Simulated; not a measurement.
# Mg3Cd2S5: a closer look at a trial structure, part 2 of 3

Aim: for this structure of Mg3Cd2S5, compute bands, density of states and charges, tighten the relaxation, compute its phonons and locate the band edges and the effective masses.

DFT PBE, scalar-relativistic, plane waves, PAW. Earlier steps stand in the parts before.

## Step 4: Tight relaxation for the response runs, on the response runs' mesh and smearing

input.yaml reads:

```yaml
crystal:
  lattice:
    - [-1.8923833559, 1.8923833559, 13.3887502907]
    - [1.8923833559, -1.8923833559, 13.3887502907]
    - [1.8923833559, 1.8923833559, -13.3887502907]
  atoms:
    - { symbol: Mg, position: [0.5, 0.5, 0.0] }
    - { symbol: Mg, position: [0.7004339321, 0.7004339321, 0.0] }
    - { symbol: Mg, position: [0.2995660679, 0.2995660679, 0.0] }
    - { symbol: Cd, position: [0.8987316215, 0.8987316215, 0.0] }
    - { symbol: Cd, position: [0.1012683785, 0.1012683785, 0.0] }
    - { symbol: S, position: [0.0, 0.0, 0.0] }
    - { symbol: S, position: [0.60067149, 0.60067149, 0.0] }
    - { symbol: S, position: [0.2024888522, 0.2024888522, 0.0] }
    - { symbol: S, position: [0.7975111478, 0.7975111478, 0.0] }
    - { symbol: S, position: [0.39932851, 0.39932851, 0.0] }
basis:
  ecutwfc: 420
kpoints:
  mp_grid: { grid: [10, 10, 10] }
hamiltonian:
  xc: pbe
scf:
  occupations: { method: fixed }
output:
  forces: true
  stress: true
  eigenvalues: true
relax:
  adjacent_minimum: "off"
  f_tol: 0.001
  max_steps: 60
  cell: { stress_tol: 0.01 }
```

Started as:

```console
dft run input.yaml --threads 4 --pin off --max-ram 8192MiB --backend cpu --events-out ev --progress --plain --runs-dir out
```

The program printed:

```text
Warning: RAYON_NUM_THREADS=4 ignored (pool sized by the plan → 4); use --threads N
basis.fft_grid_basis auto: the FFT boxes are laid along the combinations [[1, 0, 1], [0, 1, 1], [0, 0, 1]] of the cell's own vectors, 3.785, 3.785 and 13.654 Å long. The dense box has 27×27×96 points. Along the cell's own vectors, as sized, it would have 96×96×96, 12.64 times as many. Of the 16 symmetry operations that the crystal satisfies within crystal.symmetry.tolerance (time reversal apart; of a slab, those that keep its plane) the dense box along the cell's own vectors carries 16, and the one as laid loses 12 of those. basis.fft_grid_basis: typed keeps the cell's own vectors: state it where this run's energies or levels are differenced outside the engine with another run's, or held beside a run that keeps those vectors.
Engine: dft, x86_64-unknown-linux-gnu
Pseudopotentials: kind: paw
Pseudopotential: Mg, paw, valence charge 10, recommended cutoff 420 eV (normal), Mg.paw
Pseudopotential: Cd, paw, valence charge 20, recommended cutoff 420 eV (normal), Cd.paw
Pseudopotential: S, paw, valence charge 6, recommended cutoff 420 eV (normal), S.paw
Functional definition: PBE
  parameter kappa = 0.804
  parameter beta = 0.06672455060314922
  exchange = pbe_x(kappa = kappa, mu = beta*pi^2/3)
  correlation = pbe_c(beta = beta)
Crystal: 10 atoms, lattice volume = 191.787 Å³
Basis set: ecut = 420 eV, 3737 PW (Γ), FFT grids on a1+a3, a2+a3, a3, exchange–correlation on 54×54×192 points (8 copies of the dense FFT grid, shifted against one another)
Bands: 60, of which v1, the nominal top of the filled ones, is band 50 counted from 1 (49 counted from 0)
Symmetry: 16 space group operations
Space group: I4/mmm (ITA 139), of the structure as read, at distance tolerance 5.8e-5 Å
k-points: 102 of 1000
Non-local potential: Mg, projectors of the file, l = 0: 3, l = 1: 2, l = 2: 1
Non-local potential: Cd, projectors of the file, l = 0: 3, l = 1: 2, l = 2: 2, l = 3: 1
Non-local potential: S, projectors of the file, l = 0: 2, l = 1: 2, l = 2: 2
PAW form: soft (Blöchl's): semilocal exchange-correlation on the pseudo side does not see the compensation charge
PAW one-centre angular grid: Mg, 110 points (default); XC on 64 Gauss nodes
PAW one-centre angular grid: Cd, 590 points (default); XC on 64 Gauss nodes
PAW one-centre angular grid: S, 110 points (default); XC on 64 Gauss nodes
Initial density: superposition of atomic densities (neutral atoms: chi_scale 0, normalization atom), corrected by the library's trained network
Initial wavefunctions: pseudopotential atomic-orbital guess
Functional: x = pbe(κ = 0.804, μ = 0.2195149727645171), c = pbe(β = 0.06672455060314922)
SCF iter   1: F=—  HF=-26801.122104 eV  |F-HF|=—  |Δ(HF+E_count)|=         —  Δρ=1.03e-3  dr2=1.72e-2  ethr=1.77e-3  ⟨swp⟩=4.9  Hψ=18580  notcnv=0  defer=752
preconditioner: auto → Resta (q_TF=auto, 2.448 Å⁻¹)  ε∞=4.8  [insulator: Δε(μ)=0.842 eV  Ē_g=10.637 eV  n_scr=54 (ndim 8)  ℏωp=20.8 eV  f_vac=0.000  ε∞_Penn≈4.8]
SCF iter   2: F=—  HF=-26801.120800 eV  |F-HF|=—  |Δ(HF+E_count)|=   1.30e-3  Δρ=6.42e-4  dr2=3.72e-3  ethr=1.72e-5  ⟨swp⟩=2.6  Hψ=9250  notcnv=0  defer=816
SCF iter   3: F=—  HF=-26801.119946 eV  |F-HF|=—  |Δ(HF+E_count)|=   8.54e-4  Δρ=2.45e-4  dr2=3.41e-4  ethr=3.72e-6  ⟨swp⟩=2.4  Hψ=7558  notcnv=0  defer=816
SCF iter   4: F=—  HF=-26801.119871 eV  |F-HF|=—  |Δ(HF+E_count)|=   7.59e-5  Δρ=6.71e-5  dr2=1.16e-5  ethr=3.41e-7  ⟨swp⟩=2.0  Hψ=8630  notcnv=0  defer=781
SCF iter   5: F=—  HF=-26801.119876 eV  |F-HF|=—  |Δ(HF+E_count)|=   5.30e-6  Δρ=3.45e-5  dr2=1.93e-6  ethr=1.16e-8  ⟨swp⟩=2.0  Hψ=10394  notcnv=0  defer=539
SCF iter   6: F=-26801.119875 eV  HF=-26801.119875 eV  |F-HF|=3.34e-8  |Δ(HF+E_count)|=   3.45e-7  Δρ=6.13e-6  dr2=6.55e-8  ethr=1.00e-10  ⟨swp⟩=13.7  Hψ=38704  notcnv=0
SCF 1 converged in 6 iterations: F = -26801.119875 eV  dr2 = 6.55e-8
relax step   1: F+E_penalty+E_count = -26801.11987550 eV  Δ(F+E_penalty+E_count) = +0.000e0 eV  max|allowed force component| = 6.653e-3 eV/Å  Δτ_max = 0.0000 Å  P = -0.002 GPa  Ω = 191.787 Å³  (6 SCF iters, dr2 threshold 1.00e-7 eV, accepted)
Crystal: 10 atoms, lattice volume = 191.783 Å³
Initial density: handed on by an earlier stage of this run
Initial wavefunctions: those handed on with the density
iter 1 solved again at ethr=8.05e-9 eV; its pass at ethr=3.10e-3 eV (dr2=8.05e-6 eV) is discarded
SCF iter   1: F=—  HF=-26801.119904 eV  |F-HF|=—  |Δ(HF+E_count)|=         —  Δρ=8.22e-5  dr2=8.84e-6  ethr=8.05e-9  ⟨swp⟩=2.3  Hψ=20370  notcnv=0  defer=587
preconditioner: auto → Resta (q_TF=auto, 2.448 Å⁻¹)  ε∞=4.8  [insulator: Δε(μ)=0.866 eV  Ē_g=10.655 eV  n_scr=54 (ndim 8)  ℏωp=20.8 eV  f_vac=0.000  ε∞_Penn≈4.8]
SCF iter   2: F=—  HF=-26801.119886 eV  |F-HF|=—  |Δ(HF+E_count)|=   1.85e-5  Δρ=4.35e-5  dr2=1.97e-6  ethr=8.05e-9  ⟨swp⟩=2.0  Hψ=9653  notcnv=0  defer=611
SCF iter   3: F=—  HF=-26801.119886 eV  |F-HF|=—  |Δ(HF+E_count)|=   2.30e-7  Δρ=7.14e-6  dr2=7.88e-8  ethr=1.97e-9  ⟨swp⟩=2.0  Hψ=9348  notcnv=0  defer=616
SCF iter   4: F=—  HF=-26801.119886 eV  |F-HF|=—  |Δ(HF+E_count)|=   2.93e-8  Δρ=1.51e-6  dr2=6.78e-9  ethr=7.88e-11  ⟨swp⟩=2.0  Hψ=10471  notcnv=0  defer=614
SCF iter   5: F=-26801.119886 eV  HF=-26801.119886 eV  |F-HF|=6.55e-11  |Δ(HF+E_count)|=  7.31e-10  Δρ=4.61e-7  dr2=5.50e-10  ethr=2.77e-12  ⟨swp⟩=9.6  Hψ=27833  notcnv=0
SCF 2 converged in 5 iterations: F = -26801.119886 eV  dr2 = 5.50e-10
relax step   2: F+E_penalty+E_count = -26801.11988602 eV  Δ(F+E_penalty+E_count) = -1.052e-5 eV  max|allowed force component| = 6.606e-3 eV/Å  Δτ_max = 0.0016 Å  P = +0.002 GPa  Ω = 191.783 Å³  energy of the carried Pulay correction = +4.259e-7 eV  (5 SCF iters, dr2 threshold 2.77e-9 eV, accepted)
Crystal: 10 atoms, lattice volume = 191.784 Å³
iter 1 solved again at ethr=2.84e-9 eV; its pass at ethr=3.10e-3 eV (dr2=2.84e-6 eV) is discarded
SCF iter   1: F=—  HF=-26801.119908 eV  |F-HF|=—  |Δ(HF+E_count)|=         —  Δρ=2.36e-5  dr2=2.84e-6  ethr=2.84e-9  ⟨swp⟩=2.0  Hψ=19477  notcnv=0  defer=415
preconditioner: auto → Resta (q_TF=auto, 2.448 Å⁻¹)  ε∞=4.8  [insulator: Δε(μ)=0.864 eV  Ē_g=10.654 eV  n_scr=54 (ndim 8)  ℏωp=20.8 eV  f_vac=0.000  ε∞_Penn≈4.8]
SCF iter   2: F=—  HF=-26801.119892 eV  |F-HF|=—  |Δ(HF+E_count)|=   1.54e-5  Δρ=1.23e-5  dr2=5.54e-7  ethr=2.84e-9  ⟨swp⟩=2.0  Hψ=10552  notcnv=0  defer=415
SCF iter   3: F=—  HF=-26801.119892 eV  |F-HF|=—  |Δ(HF+E_count)|=   1.11e-7  Δρ=3.50e-6  dr2=3.24e-8  ethr=5.54e-10  ⟨swp⟩=2.0  Hψ=8941  notcnv=0  defer=415
SCF iter   4: F=-26801.119892 eV  HF=-26801.119892 eV  |F-HF|=7.64e-11  |Δ(HF+E_count)|=   3.97e-9  Δρ=9.26e-7  dr2=1.73e-9  ethr=2.73e-12  ⟨swp⟩=7.2  Hψ=29103  notcnv=0
SCF 3 converged in 4 iterations: F = -26801.119892 eV  dr2 = 1.73e-9
relax step   3: F+E_penalty+E_count = -26801.11989219 eV  Δ(F+E_penalty+E_count) = -6.161e-6 eV  max|allowed force component| = 1.080e-3 eV/Å  Δτ_max = 0.0007 Å  P = +0.002 GPa  Ω = 191.784 Å³  energy of the carried Pulay correction = +4.037e-7 eV  (4 SCF iters, dr2 threshold 2.73e-9 eV, accepted)
Crystal: 10 atoms, lattice volume = 191.789 Å³
iter 1 solved again at ethr=2.42e-10 eV; its pass at ethr=3.10e-3 eV (dr2=2.42e-7 eV) is discarded
SCF iter   1: F=—  HF=-26801.119908 eV  |F-HF|=—  |Δ(HF+E_count)|=         —  Δρ=8.62e-6  dr2=2.41e-7  ethr=2.42e-10  ⟨swp⟩=2.2  Hψ=22133  notcnv=0
SCF iter   2: F=—  HF=-26801.119892 eV  |F-HF|=—  |Δ(HF+E_count)|=   1.53e-5  Δρ=4.07e-6  dr2=2.83e-8  ethr=2.41e-10  ⟨swp⟩=2.0  Hψ=10574  notcnv=0
SCF iter   3: F=—  HF=-26801.119892 eV  |F-HF|=—  |Δ(HF+E_count)|=   4.63e-9  Δρ=1.99e-6  dr2=7.11e-9  ethr=2.83e-11  ⟨swp⟩=2.4  Hψ=9329  notcnv=0
SCF iter   4: F=—  HF=-26801.119892 eV  |F-HF|=—  |Δ(HF+E_count)|=  9.09e-11  Δρ=4.27e-7  dr2=4.85e-10  ethr=7.11e-12  ⟨swp⟩=2.0  Hψ=8525  notcnv=0
SCF iter   5: F=-26801.119892 eV  HF=-26801.119892 eV  |F-HF|=7.28e-12  |Δ(HF+E_count)|=  1.09e-11  Δρ=1.02e-7  dr2=1.69e-11  ethr=1.00e-12  ⟨swp⟩=7.7  Hψ=25792  notcnv=0
SCF 4 converged in 5 iterations: F = -26801.119892 eV  dr2 = 1.69e-11
relax step   4: F+E_penalty+E_count = -26801.11989234 eV  Δ(F+E_penalty+E_count) = -1.510e-7 eV  max|allowed force component| = 2.286e-4 eV/Å  Δτ_max = 0.0001 Å  P = -0.001 GPa  Ω = 191.789 Å³  energy of the carried Pulay correction = -3.321e-7 eV  (5 SCF iters, dr2 threshold 2.80e-10 eV, accepted)
Initial wavefunctions: pseudopotential atomic-orbital guess (no wavefunctions were taken with the density)
iter 1 solved again at ethr=4.98e-8 eV; its pass at ethr=3.10e-3 eV (dr2=4.98e-5 eV) is discarded
SCF iter   1: F=—  HF=-26801.119884 eV  |F-HF|=—  |Δ(HF+E_count)|=         —  Δρ=3.91e-6  dr2=5.19e-8  ethr=4.98e-8  ⟨swp⟩=4.0  Hψ=34012  notcnv=0  defer=814
preconditioner: auto → Resta (q_TF=auto, 2.448 Å⁻¹)  ε∞=4.8  [insulator: Δε(μ)=0.864 eV  Ē_g=10.667 eV  n_scr=54 (ndim 8)  ℏωp=20.8 eV  f_vac=0.000  ε∞_Penn≈4.8]
SCF iter   2: F=—  HF=-26801.119892 eV  |F-HF|=—  |Δ(HF+E_count)|=   8.39e-6  Δρ=1.90e-6  dr2=1.64e-8  ethr=5.19e-11  ⟨swp⟩=3.0  Hψ=12496  notcnv=0  defer=756
SCF iter   3: F=—  HF=-26801.119892 eV  |F-HF|=—  |Δ(HF+E_count)|=  4.62e-10  Δρ=1.24e-6  dr2=6.15e-9  ethr=1.64e-11  ⟨swp⟩=1.1  Hψ=5701  notcnv=0  defer=756
SCF iter   4: F=—  HF=-26801.119892 eV  |F-HF|=—  |Δ(HF+E_count)|=  2.55e-10  Δρ=7.06e-7  dr2=1.67e-9  ethr=6.15e-12  ⟨swp⟩=1.9  Hψ=5988  notcnv=0  defer=756
SCF iter   5: F=—  HF=-26801.119892 eV  |F-HF|=—  |Δ(HF+E_count)|=  2.58e-10  Δρ=4.11e-7  dr2=6.04e-10  ethr=1.67e-12  ⟨swp⟩=1.2  Hψ=5705  notcnv=0  defer=756
SCF iter   6: F=—  HF=-26801.119892 eV  |F-HF|=—  |Δ(HF+E_count)|=  2.91e-11  Δρ=3.59e-7  dr2=4.41e-10  ethr=1.00e-12  ⟨swp⟩=1.0  Hψ=5674  notcnv=0  defer=756
SCF iter   7: F=—  HF=-26801.119892 eV  |F-HF|=—  |Δ(HF+E_count)|=  7.64e-11  Δρ=1.65e-7  dr2=9.90e-11  ethr=1.00e-12  ⟨swp⟩=1.0  Hψ=5675  notcnv=0  defer=756
SCF iter   8: F=—  HF=-26801.119892 eV  |F-HF|=—  |Δ(HF+E_count)|=  3.64e-12  Δρ=1.34e-7  dr2=6.27e-11  ethr=1.00e-12  ⟨swp⟩=1.0  Hψ=5674  notcnv=0  defer=756
SCF iter   9: F=—  HF=-26801.119892 eV  |F-HF|=—  |Δ(HF+E_count)|=  1.46e-11  Δρ=7.36e-8  dr2=1.90e-11  ethr=1.00e-12  ⟨swp⟩=1.0  Hψ=5674  notcnv=0  defer=756
SCF iter  10: F=-26801.119892 eV  HF=-26801.119892 eV  |F-HF|=0.00e0  |Δ(HF+E_count)|=    0.00e0  Δρ=1.41e-9  dr2=3.77e-15  ethr=1.00e-12  ⟨swp⟩=14.5  Hψ=37858  notcnv=0
SCF 5 converged in 10 iterations: F = -26801.119892 eV  dr2 = 3.77e-15
relax step   5: F+E_penalty+E_count = -26801.11989227 eV  Δ(F+E_penalty+E_count) = +6.601e-8 eV  max|allowed force component| = 2.279e-4 eV/Å  Δτ_max = 0.0000 Å  P = -0.001 GPa  Ω = 191.789 Å³  stress off target by 3.95e-3 GPa  SCF on the basis re-selected at this cell (its energy is not comparable with the rows above)  (10 SCF iters)
basis re-selected at this cell: Δ(F+E_penalty+E_count) = +6.601e-8 eV, ΔP = +0.000 GPa vs the last step (what re-selecting the basis moved, of the pressure what is left beyond the Pulay correction that the steps carried, after the strain that the cell walked since its last selection, with what the two solves' SCF thresholds leave and, on support functions, any second-order correction that the steps lacked; it is no measure of the basis error at this ecutwfc). This SCF's stress stands 3.95e-3 GPa from its target on what of the cell is left free (relax.cell.stress_tol is 1.00e-2 GPa) and its largest allowed force component is 2.28e-4 eV/Å (relax.f_tol is 1.00e-3 eV/Å): within both
SCF converged after 10 iterations
Free energy (F): -26801.119892 eV
Harris-Foulkes:  -26801.119892 eV  (|F-HF|=0.00e0)
Internal energy: -26801.119892 eV  (E = F + TS)
E sigma→0 (E₀):  -26801.119892 eV
Fermi energy:    7.844968 eV
--- Per-component energies (eV) ---
  E_band       = -1927.220263
  E_kinetic    = 1776.350287
  E_local      = -12925.278723  (includes V_loc(G=0)·N_el)
  E_nonlocal   = 496.372963
  E_hartree    = 5459.220769
  E_xc         = -929.412648
  E_vxc        = -997.332662  (∫ρ·V_xc dr)
  E_paw        = -12049.076802  (= ΣΔE_a)
  E_vpaw       = -1195.773683  (= ΣTr[D̂ρ^β])
  E_aug_tail   = 0.000020  (compensation charges beyond the density's cutoff)
  E_ewald      = -8629.295759
  E_smearing   = -0.000000  (= −TS)
  E_closure    = 0.000000  (closes the sum)
  Σ components = -26801.119892   (vs F -26801.119892, Δ=0.00e0)
--- Forces (eV/Å), atoms counted from 1 ---
  atom   1  Mg    -0.00000000     0.00000000    -0.00000000
  atom   2  Mg     0.00000000     0.00000000    -0.00009572
  atom   3  Mg     0.00000000     0.00000000     0.00009572
  atom   4  Cd     0.00000000     0.00000000     0.00022788
  atom   5  Cd    -0.00000000     0.00000000    -0.00022788
  atom   6  S     -0.00000000     0.00000000    -0.00000000
  atom   7  S      0.00000000    -0.00000000     0.00006155
  atom   8  S      0.00000000     0.00000000    -0.00016228
  atom   9  S      0.00000000     0.00000000     0.00016228
  atom  10  S     -0.00000000     0.00000000    -0.00006155
  max |Σ_I F_I| component: 1.49e-19 eV/Å
--- Stress (GPa, compression-positive) ---
       -0.002747       0.000000       0.000000
        0.000000      -0.002747       0.000000
       -0.000000      -0.000000       0.003953
  P = ⅓ Tr σ = -0.0005 GPa (-0.005 kbar)
--- Band table (eV; the first three rows and the last of 102) ---
  k-point 0: bands = ["-93.7623", "-93.7623", "-67.6317", "-67.4592", "-67.4591", "-54.8400", "-54.8400", "-54.8400", "-54.8400", "-54.8394", "-54.8394", "-34.3884", "-34.3828", "-34.3828", "-34.2134", "-34.2134", "-34.2125", "-34.2125", "-34.2119", "-34.2098", "-5.0646", "-4.7506", "-4.5217", "-4.0262", "-3.7375", "0.0503", "0.0511", "0.2126", "0.2128", "0.2170", "0.3015", "0.3015", "0.3121", "0.3121", "0.4839", "3.7575", "3.8966", "5.4587", "5.5821", "5.8074", "5.8074", "5.8700", "5.8700", "6.5266", "6.5266", "6.8121", "6.8121", "7.2325", "7.2755", "7.2755", "9.0039", "9.7369", "10.3800", "12.0200", "12.2325", "12.4071", "12.8155", "13.8273", "14.6012", "14.6909"]
  k-point 1: bands = ["-93.7623", "-93.7623", "-67.6317", "-67.4592", "-67.4591", "-54.8401", "-54.8401", "-54.8401", "-54.8401", "-54.8393", "-54.8393", "-34.3884", "-34.3830", "-34.3830", "-34.2136", "-34.2136", "-34.2130", "-34.2127", "-34.2116", "-34.2098", "-4.9432", "-4.6398", "-4.4263", "-3.9741", "-3.7019", "0.0751", "0.0761", "0.1126", "0.1292", "0.2240", "0.2726", "0.2892", "0.2900", "0.3018", "0.4684", "3.8088", "3.8687", "4.7987", "5.0530", "5.5491", "5.5884", "5.7680", "5.8297", "6.3099", "6.5644", "6.5712", "7.0300", "7.0697", "7.0992", "7.2892", "9.9123", "10.3884", "11.1319", "12.3132", "12.6437", "13.0052", "13.3411", "14.1811", "14.2852", "14.2896"]
  k-point 2: bands = ["-93.7623", "-93.7623", "-67.6317", "-67.4591", "-67.4590", "-54.8404", "-54.8404", "-54.8404", "-54.8404", "-54.8393", "-54.8393", "-34.3883", "-34.3835", "-34.3834", "-34.2141", "-34.2139", "-34.2138", "-34.2131", "-34.2112", "-34.2099", "-4.6261", "-4.3747", "-4.1718", "-3.8658", "-3.6251", "-0.0589", "-0.0364", "0.1520", "0.1535", "0.2159", "0.2227", "0.2597", "0.2743", "0.2756", "0.4843", "3.8512", "3.8842", "4.1715", "4.5098", "4.9426", "4.9516", "5.5242", "5.7985", "5.8039", "5.8158", "6.0357", "6.6879", "6.6893", "7.0799", "7.7575", "11.5034", "11.8205", "12.1932", "12.9509", "13.2068", "13.9134", "14.0178", "14.1892", "14.4647", "14.4753"]
  k-point 101: bands = ["-93.7623", "-93.7623", "-67.6317", "-67.4592", "-67.4591", "-54.8400", "-54.8400", "-54.8400", "-54.8400", "-54.8394", "-54.8393", "-34.3884", "-34.3828", "-34.3828", "-34.2134", "-34.2134", "-34.2125", "-34.2125", "-34.2119", "-34.2098", "-4.9879", "-4.9172", "-4.3611", "-4.1103", "-3.7238", "0.0503", "0.0511", "0.1365", "0.2127", "0.2128", "0.3012", "0.3012", "0.3124", "0.3124", "0.5870", "3.4667", "4.4081", "4.7988", "5.7152", "5.7152", "6.0790", "6.0790", "6.2987", "6.2987", "6.5223", "6.5520", "6.9925", "6.9925", "7.2061", "7.2061", "8.9688", "10.2809", "10.9334", "11.3567", "11.3631", "12.3879", "12.8802", "13.6913", "15.4781", "15.5429"]
--- Relaxed structure (4 steps of the walk, 4 accepted, 1 SCFs on fresh bases) ---
  F+E_penalty+E_count = -26801.11989227 eV   max|allowed force component| = 2.279e-4 eV/Å   (the final SCF, on the basis selected at the relaxed cell)
  cell:  # Å, volume = 191.7891 Å³
    - [-1.8922228769642897, 1.8922228769642897, 13.391194989079077]
    - [1.8922228769642897, -1.8922228769642897, 13.391194989079077]
    - [1.8922228769642897, 1.8922228769642897, -13.391194989079077]
  atoms:
    - { symbol: Mg, position: [0.5, 0.5, -5.8613806589241114e-36] }
    - { symbol: Mg, position: [0.7005024720363217, 0.7005024720363217, -5.37329834767394e-36] }
    - { symbol: Mg, position: [0.29949752796367857, 0.29949752796367857, -3.5666152584434425e-36] }
    - { symbol: Cd, position: [0.8987422927244949, 0.8987422927244949, -2.2596531121229782e-36] }
    - { symbol: Cd, position: [0.10125770727550512, 0.10125770727550512, 1.1589221225331058e-36] }
    - { symbol: S, position: [-1.4677370142566405e-21, -1.4677370142566396e-21, 2.4876360208826093e-36] }
    - { symbol: S, position: [0.6006869456503959, 0.6006869456503959, -1.4431669916420072e-36] }
    - { symbol: S, position: [0.20247013863579497, 0.20247013863579497, -6.934014899985301e-36] }
    - { symbol: S, position: [0.7975298613642051, 0.7975298613642051, -1.1082765265879163e-35] }
    - { symbol: S, position: [0.399313054349604, 0.399313054349604, -2.2593579621431983e-37] }
```

It took 3.2 min on 4 threads of Intel Xeon at 2.50GHz (Skylake/Cascade Lake), shared host; peak memory 1.2 GiB.

The steps of the relaxation:

```
step  energy from step 1 (eV/cell)  largest force component (eV/Å)  pressure (GPa)  volume (Å³)
   1                        0.0000                          0.0067            0.00       191.79
   2                        0.0000                          0.0066            0.00       191.78
   3                        0.0000                          0.0011            0.00       191.78
   4                        0.0000                          0.0002            0.00       191.79
   5                        0.0000                          0.0002            0.00       191.79
```

Step 1 is the start. Step 5 repeats the geometry before it on a plane-wave basis chosen anew for that cell, so its energy need not be comparable with the rows above.

Lengths and angles in the start's conventional setting:

|  | before | after | change |
| --- | --- | --- | --- |
| a (Å) | 3.785 | 3.784 | 0.0 % |
| b (Å) | 3.785 | 3.784 | 0.0 % |
| c (Å) | 26.778 | 26.782 | 0.0 % |
| volume (Å³/atom) | 19.18 | 19.18 | 0.0 % |
| shortest distance (Å) | 2.599 | 2.599 | 0.0 % |
| space group (0.01 Å) | I4/mmm | I4/mmm | same |

Forces and stress were held to the start's 16 operations: a distortion of lower symmetry was not tested.

[end of part 2 of 3]
